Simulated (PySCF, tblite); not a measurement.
# C₄H₈BClO: geometry, infrared bands and NMR shifts

Wanted: the infrared bands and NMR shifts of C₄H₈BClO (`Cl[C@H]1CCBOC1`), by calculation.

The runs use tblite 0.8.0 and PySCF 2.14.0, with density-fitted response routines of our own; the level of theory stands in each step. All values are computed, except where a source is named. Atoms count from 0, in the outputs and in this text.

## (1) Starting geometry

15 atoms, charge 0, multiplicity 1; geometry from: force field or distance geometry start.

Bonds of the start (Å): Cl0–C1 1.77, C1–C2 1.55, C2–C3 1.53, C3–B4 1.59, B4–O5 1.47, O5–C6 1.41, C6–C1 1.55, C1–H7 1.12, C2–H8 1.12, C2–H9 1.11, C3–H10 1.10, C3–H11 1.12, B4–H12 1.18, C6–H13 1.11, C6–H14 1.12.

## (2) Relaxing the molecule with GFN2-xTB

Job settings and geometry (Å):

```
{"job": {"kind": "relax", "xc": "GFN2-xTB", "basis": "xTB"}, "charge": 0, "multiplicity": 1}
Cl    -2.524600    -0.989500    -0.861600
C     -1.055200    -0.626200     0.056600
C      0.194500    -0.778000    -0.842900
C      1.477000    -0.331300    -0.146500
B      1.208700     1.038400     0.618300
O     -0.001400     1.090200     1.455200
C     -1.123500     0.802700     0.648900
H     -0.971900    -1.357900     0.904600
H      0.049600    -0.154600    -1.756700
H      0.282200    -1.833300    -1.167800
H      2.294100    -0.219700    -0.879300
H      1.770500    -1.106000     0.613400
H      1.674000     2.040000     0.198200
H     -2.023600     0.866800     1.292300
H     -1.254700     1.566400    -0.154800
```

On the command line:

```bash
> OMP_NUM_THREADS=1 python probes_run.py task.json out
```

This one command runs all jobs of the session in turn.

What it wrote:

```text
step      E/eV     max force
  0    -612.39309    2.253
  1    -612.56331    1.358
  2    -612.64780    0.947
  3    -612.68805    0.795
  4    -612.76607    0.732
  5    -612.80855    0.754
  6    -612.94142    1.553
  7    -613.03620    1.343
  8    -613.21916    0.910
  9    -613.26641    0.686
 10    -613.36222    0.576
 11    -613.39029    0.721
 12    -613.41728    0.587
 13    -613.44015    0.306
 14    -613.45407    0.336
 15    -613.47403    0.315
 16    -613.48320    0.184
 17    -613.48908    0.180
 18    -613.49434    0.185
 19    -613.49914    0.241
 20    -613.50353    0.212
 21    -613.50723    0.140
 22    -613.51019    0.134
 23    -613.51278    0.145
 24    -613.51503    0.110
 25    -613.51652    0.099
 26    -613.51740    0.093
 27    -613.51808    0.080
 28    -613.51898    0.077
 29    -613.52036    0.101
 30    -613.52198    0.116
 31    -613.52339    0.120
 32    -613.52456    0.103
 33    -613.52604    0.105
 34    -613.52844    0.157
 35    -613.53140    0.160
 36    -613.53357    0.115
 37    -613.53477    0.066
 38    -613.53550    0.066
 39    -613.53617    0.075
 40    -613.53686    0.077
 41    -613.53740    0.070
 42    -613.53783    0.054
 43    -613.53820    0.050
 44    -613.53852    0.038
 45    -613.53874    0.032
 46    -613.53891    0.031
 47    -613.53914    0.047
 48    -613.53949    0.060
 49    -613.53993    0.059
 50    -613.54033    0.048
 51    -613.54065    0.045
 52    -613.54096    0.044
 53    -613.54135    0.054
 54    -613.54182    0.066
 55    -613.54225    0.047
 56    -613.54257    0.049
 57    -613.54283    0.044
 58    -613.54311    0.050
 59    -613.54340    0.054
 60    -613.54363    0.040
 61    -613.54377    0.026
 62    -613.54386    0.022
 63    -613.54392    0.015
 64    -613.54396    0.013
 65    -613.54399    0.014
 66    -613.54401    0.010
 67    -613.54403    0.010
 68    -613.54405    0.009
```

Step by step: (not every step is listed)

| step | energy from step 0 (eV) | largest force (eV/Å) |
| --- | --- | --- |
| 0 | 0.0000 | 2.2528 |
| 1 | -0.1702 | 1.3581 |
| 2 | -0.2547 | 0.9470 |
| 3 | -0.2950 | 0.7947 |
| 4 | -0.3730 | 0.7318 |
| 5 | -0.4155 | 0.7536 |
| 6 | -0.5483 | 1.5531 |
| 7 | -0.6431 | 1.3433 |
| 8 | -0.8261 | 0.9100 |
| 13 | -1.0471 | 0.3064 |
| 18 | -1.1012 | 0.1846 |
| 23 | -1.1197 | 0.1446 |
| 28 | -1.1259 | 0.0775 |
| 33 | -1.1329 | 0.1054 |
| 38 | -1.1424 | 0.0656 |
| 43 | -1.1451 | 0.0496 |
| 48 | -1.1464 | 0.0599 |
| 53 | -1.1483 | 0.0543 |
| 58 | -1.1500 | 0.0498 |
| 63 | -1.1508 | 0.0151 |
| 64 | -1.1509 | 0.0126 |
| 65 | -1.1509 | 0.0138 |
| 66 | -1.1509 | 0.0105 |
| 67 | -1.1509 | 0.0104 |
| 68 | -1.1510 | 0.0088 |

Close pairs (by a distance rule), those that changed most:

| bond | before (Å) | after (Å) | change (Å) |
| --- | --- | --- | --- |
| B4–O5 | 1.472 | 1.328 | -0.145 |
| C3–H11 | 1.124 | 1.094 | -0.031 |
| C1–H7 | 1.123 | 1.094 | -0.029 |
| C1–C2 | 1.547 | 1.521 | -0.026 |
| C2–H8 | 1.116 | 1.092 | -0.023 |
| C1–C6 | 1.548 | 1.527 | -0.021 |
| C6–H14 | 1.116 | 1.097 | -0.019 |
| Cl0–C1 | 1.770 | 1.787 | +0.017 |

The end geometry stands in the next job.

## (3) Vibrational analysis with GFN2-xTB

Job settings and geometry (Å):

```
{"job": {"kind": "ir", "xc": "GFN2-xTB", "basis": "xTB"}, "charge": 0, "multiplicity": 1}
Cl    -2.519513    -1.257349    -0.566277
C     -0.991088    -0.623645     0.109760
C      0.147324    -0.767377    -0.888233
C      1.441228    -0.285996    -0.217136
B      1.194044     1.028181     0.653081
O     -0.027087     1.465236     0.936419
C     -1.205663     0.842779     0.476897
H     -0.783374    -1.210943     1.008910
H     -0.068119    -0.155877    -1.767236
H      0.231046    -1.806243    -1.213650
H      2.210397    -0.136858    -0.975398
H      1.819542    -1.073779     0.440230
H      2.067631     1.662881     1.109435
H     -1.954585     0.932508     1.271584
H     -1.566196     1.394472    -0.400297
```

What it wrote:

```text
mode    cm-1     km/mol
  1     120.0      6.57
  2     163.0      0.82
  3     238.7      3.20
  4     310.4      2.16
  5     342.1      0.93
  6     409.9      0.62
  7     451.5      3.05
  8     597.5      4.05
  9     659.8     12.12
 10     792.5     37.24
 11     828.0      4.21
 12     860.6     50.84
 13     916.5     17.18
 14     920.9      8.83
 15     937.4      3.67
 16    1020.3     14.00
 17    1046.3      4.96
 18    1101.1     55.24
 19    1121.4     25.36
 20    1145.4      4.91
 21    1174.9      7.34
 22    1205.7     24.91
 23    1236.7      6.69
 24    1270.4     49.29
 25    1293.4     11.70
 26    1307.2     44.96
 27    1330.3      4.52
 28    1363.6    162.84
 29    1470.5      5.36
 30    1473.0      4.15
 31    1494.5      1.16
 32    2625.3    173.83
 33    2912.8     13.76
 34    2937.7     11.43
 35    2940.9     25.22
 36    2958.1     15.14
 37    2975.3     46.02
 38    2985.7     38.10
 39    3002.2     32.52
```

Which atoms move in the most intense modes:

| cm⁻¹ | km/mol | atoms |
| --- | --- | --- |
| 861 | 50.8 | C1 30 %, B4 14 %, C3 11 % |
| 1101 | 55.2 | H12 20 %, O5 16 %, C2 12 %, B4 11 % |
| 1270 | 49.3 | H13 27 %, H7 12 %, H8 12 %, B4 11 % |
| 1307 | 45.0 | H7 29 %, H14 15 %, C1 14 %, H9 13 % |
| 1364 | 162.8 | B4 32 %, O5 27 %, H13 18 %, H14 15 % |
| 2625 | 173.8 | H12 92 % |
| 2975 | 46.0 | H9 62 %, H8 15 %, H11 12 % |
| 2986 | 38.1 | H8 67 %, H9 23 % |

## (4) NMR shieldings: PBE0/pcSseg-1

Settings changed since step 3:

```diff
@@ -1,2 +1,2 @@
-{"job": {"kind": "ir", "xc": "GFN2-xTB", "basis": "xTB"}, "charge": 0, "multiplicity": 1}
+{"job": {"kind": "nmr", "xc": "PBE0", "basis": "pcSseg-1"}, "charge": 0, "multiplicity": 1}
 Cl    -2.519513    -1.257349    -0.566277
```

With the program's defaults for keys left out, this is: GIAO PBE0/pcSseg-1 NMR shielding, non-relativistic, gas phase.

What it wrote:

```text
coarse grid: 13104 points
cycle   1  E = -716.9351043196  dE =  8.967e-01  |g| = 5.936e-01  |ddm| = 3.384e+00
cycle   2  E = -716.8641801191  dE =  7.092e-02  |g| = 8.727e-01  |ddm| = 1.091e+00
cycle   3  E = -717.0039339001  dE = -1.398e-01  |g| = 1.081e-01  |ddm| = 6.896e-01
cycle   4  E = -717.0061293101  dE = -2.195e-03  |g| = 3.544e-02  |ddm| = 1.073e-01
cycle   5  E = -717.0064022004  dE = -2.729e-04  |g| = 7.991e-03  |ddm| = 3.255e-02
cycle   6  E = -717.0064165384  dE = -1.434e-05  |g| = 2.140e-03  |ddm| = 8.908e-03
cycle   7  E = -717.0064174385  dE = -9.002e-07  |g| = 5.859e-04  |ddm| = 2.373e-03
final grid: 121976 points
cycle   8  E = -717.0569227242  dE = -4.067e-05  |g| = 1.158e-02  |ddm| = 2.949e-02
cycle   9  E = -717.0568901444  dE =  3.258e-05  |g| = 1.746e-02  |ddm| = 1.988e-02
cycle  10  E = -717.0569497378  dE = -5.959e-05  |g| = 1.535e-03  |ddm| = 1.233e-02
cycle  11  E = -717.0569501715  dE = -4.338e-07  |g| = 3.700e-04  |ddm| = 1.435e-03
cycle  12  E = -717.0569501986  dE = -2.702e-08  |g| = 8.693e-05  |ddm| = 3.960e-04
cycle  13  E = -717.0569502001  dE = -1.573e-09  |g| = 3.284e-05  |ddm| = 1.252e-04
cycle  14  E = -717.0569502004  dE = -2.315e-10  |g| = 7.462e-06  |ddm| = 3.107e-05
converged SCF energy = -717.0569502004

GIAO shielding tensors (ppm)
atom      isotropic    diamagn.    paramagn.     s11        s22        s33       span
  0 Cl     801.168    1146.248    -345.081    625.383    705.838   1072.282    446.899
  1 C      125.087     248.151    -123.065     95.763    120.743    158.754     62.991
  2 C      152.643     247.833     -95.190    139.666    148.106    170.157     30.491
  3 C      165.516     252.998     -87.482    148.324    169.270    178.953     30.630
  4 B       54.548     191.961    -137.413      6.407     51.038    106.198     99.790
  5 O      124.768     390.516    -265.748    -77.607    121.031    330.880    408.487
  6 C      113.113     243.447    -130.334     89.824     99.763    149.753     59.930
  7 H       27.990      30.961      -2.971     23.487     28.560     31.924      8.437
  8 H       30.185      31.131      -0.945     26.201     30.014     34.341      8.140
  9 H       29.507      30.578      -1.070     24.081     29.673     34.768     10.687
 10 H       30.330      30.238       0.092     25.535     28.411     37.046     11.510
 11 H       30.752      30.887      -0.134     26.321     29.111     36.825     10.504
 12 H       26.477      29.010      -2.533     24.859     25.456     29.117      4.258
 13 H       27.154      28.192      -1.038     22.395     28.072     30.994      8.600
 14 H       27.645      28.908      -1.263     23.590     28.764     30.581      6.991
```

Run time: 51 s. Hardware: 1 thread of Arm Neoverse N1, shared host; peak memory 0.71 GiB.

The references, computed at this level on geometries of the same kind, shield at (ppm): 1H TMS 31.72, 13C TMS 186.9, 17O H2O 336.1, 11B BF3·OEt2 100.1, 35Cl HCl 950. Their shielding less the atom's gives the shift. The references are single molecules in the gas phase, so shifts against H2O, NH3, PH3, H3PO4 or CFCl3 are not on the usual liquid scales and can be off by tens of ppm.

| atoms | environment | σ (ppm) | δ (ppm) | δ scaled to CDCl3 |
| --- | --- | --- | --- | --- |
| C6 | sp3 CH2 bonded to O | 113.1 | 73.8 | 70.1 |
| C1 | sp3 CH bonded to Cl | 125.1 | 61.8 | 58.4 |
| C2 | sp3 CH2 in a ring | 152.6 | 34.3 | 31.5 |
| C3 | sp3 CH2 bonded to B | 165.5 | 21.4 | 19.0 |
| H12 | hydrogen on a boron bonded to C, O, in a 6-membered ring | 26.48 | 5.24 | – |
| H13 | hydrogen on an sp3 CH2 bonded to O | 27.15 | 4.56 | 4.41 |
| H14 | hydrogen on an sp3 CH2 bonded to O | 27.65 | 4.07 | 3.94 |
| H7 | hydrogen on an sp3 CH bonded to Cl | 27.99 | 3.73 | 3.62 |
| H9 | hydrogen on an sp3 CH2 in a ring | 29.51 | 2.21 | 2.19 |
| H8 | hydrogen on an sp3 CH2 in a ring | 30.19 | 1.53 | 1.55 |
| H10 | hydrogen on an sp3 CH2 bonded to B | 30.33 | 1.39 | 1.41 |
| H11 | hydrogen on an sp3 CH2 bonded to B | 30.75 | 0.96 | 1.01 |
| Cl0 | chlorine bonded to C | 801 | 149 | – |
| B4 | boron bonded to C, O, H, in a 6-membered ring | 54.5 | 45.5 | – |
| O5 | oxygen bonded to C, B, in a 6-membered ring | 124.8 | 211.3 | – |

The scaled column applies a straight-line fit of computed shieldings to shifts measured in CDCl3, with any fitted terms for Cl, Br or S neighbours (root-mean-square error 0.16 ppm for H, 1.9 ppm for C).

The run also stored atomic charges by several schemes (e):

| atoms | Mulliken | IAO | Hirshfeld | ESP fit |
| --- | --- | --- | --- | --- |
| Cl0 | -0.11 | -0.12 | -0.06 | -0.16 |
| C1 | -0.35 | -0.10 | 0.01 | -0.27 |
| C2 | -0.15 | -0.25 | -0.08 | 0.11 |
| C3 | -0.47 | -0.44 | -0.14 | -0.20 |
| B4 | 0.41 | 0.26 | 0.18 | 0.52 |
| O5 | -0.47 | -0.35 | -0.15 | -0.42 |
| C6 | 0.17 | -0.06 | 0.01 | 0.09 |

Mayer bond orders: Cl0–C1 1.01, C1–C2 0.97, C2–C3 1.03, C3–B4 0.94, B4–O5 1.27, O5–C6 0.87, C6–C1 0.98.

Ring of atoms C1, C2, C3, B4, O5, C6: NICS(0) -1.0, NICS(1) -2.0, NICS(1)zz 2.0 ppm (means of both faces; NICS(1) differs between them: -3.0 and -0.9).

The fields below are evaluated on a grid from the run's orbitals.

Frontier orbitals at PBE0/pcSseg-1, with the share of their density that lies nearest to each atom:

| orbital | energy (eV) | lies on |
| --- | --- | --- |
| HOMO | -8.07 | O5 21 %; C3 15 %; H12 12 % |
| LUMO | -0.05 | B4 46 %; H12 15 %; O5 15 % |

ELF in a plane through or near 8 of the atoms.

Ten even steps from '0' (0.00) to '9' (1.00):
```
0000000000000000000000000000
0000000000000000000000000000
0000000000000000000000000000
0000002440001221000000000000
0000169996105786002520000000
0000499999527887138996000000
0000599999447457489998000000
0000158993618777259983000000
0000001243323334335410000000
0000000158983016986013542000
0000002351345356245478874100
0000015673178589668533885100
0000013555465357547276674100
0000001121138986126733762000
0000000000069999115888631000
0000000000079998002665310000
0000000000016873000111000000
0000000000000000000000000000
0000000000000000000000000000
0000000000000000000000000000
```
The map spans 10.4 Å across and 9.6 Å up, centred on the molecule. Atoms in the plane (x, y in Å): Cl0 (2.6, -1.2), C1 (1.0, -0.4), C3 (-1.4, -0.4), B4 (-1.3, 1.2), O5 (-0.1, 1.7), C6 (1.1, 1.0), H9 (-0.1, -2.2), H12 (-2.2, 1.9).

On the surface of density 0.002 e/bohr³ the electrostatic potential runs from -1.07 V near O5 to 1.10 V near B4.

## (5) Outcome

```
                                   quantity                                               value
  strongest single infrared mode (GFN2-xTB)                               2625 cm⁻¹, 174 km/mol
               zero-point energy (GFN2-xTB)                                       74.3 kcal/mol
     13C shifts against TMS (PBE0/pcSseg-1)                          73.8, 61.8, 34.3, 21.4 ppm
      1H shifts against TMS (PBE0/pcSseg-1)  5.24, 4.56, 4.07, 3.73, 2.21, 1.53, 1.39, 0.96 ppm
    35Cl shifts against HCl (PBE0/pcSseg-1)                                             149 ppm
11B shifts against BF3·OEt2 (PBE0/pcSseg-1)                                            45.5 ppm
     17O shifts against H2O (PBE0/pcSseg-1)                                           211.3 ppm
      surface potential, least and greatest                                  -1.07 V and 1.10 V
```

**Reading.** Relaxing lowered the energy by 1.151 eV in 68 steps; the close pair that moved most is B4–O5, from 1.472 to 1.328 Å. No mode is imaginary among the 39: a minimum at this level. The strongest single mode, at 2625 cm⁻¹, moves mainly H12. Unscaled tight-binding wavenumbers are off by several per cent, some by more. Its intensities can rank the bands wrongly. C6 (sp3 CH2 bonded to O) lies farthest downfield among carbon, at 73.8 ppm; deshielded by the electronegative neighbour. At PBE0/pcSseg-1: The widest tensor belongs to Cl0: span 447 ppm, with a paramagnetic part of -345 ppm.
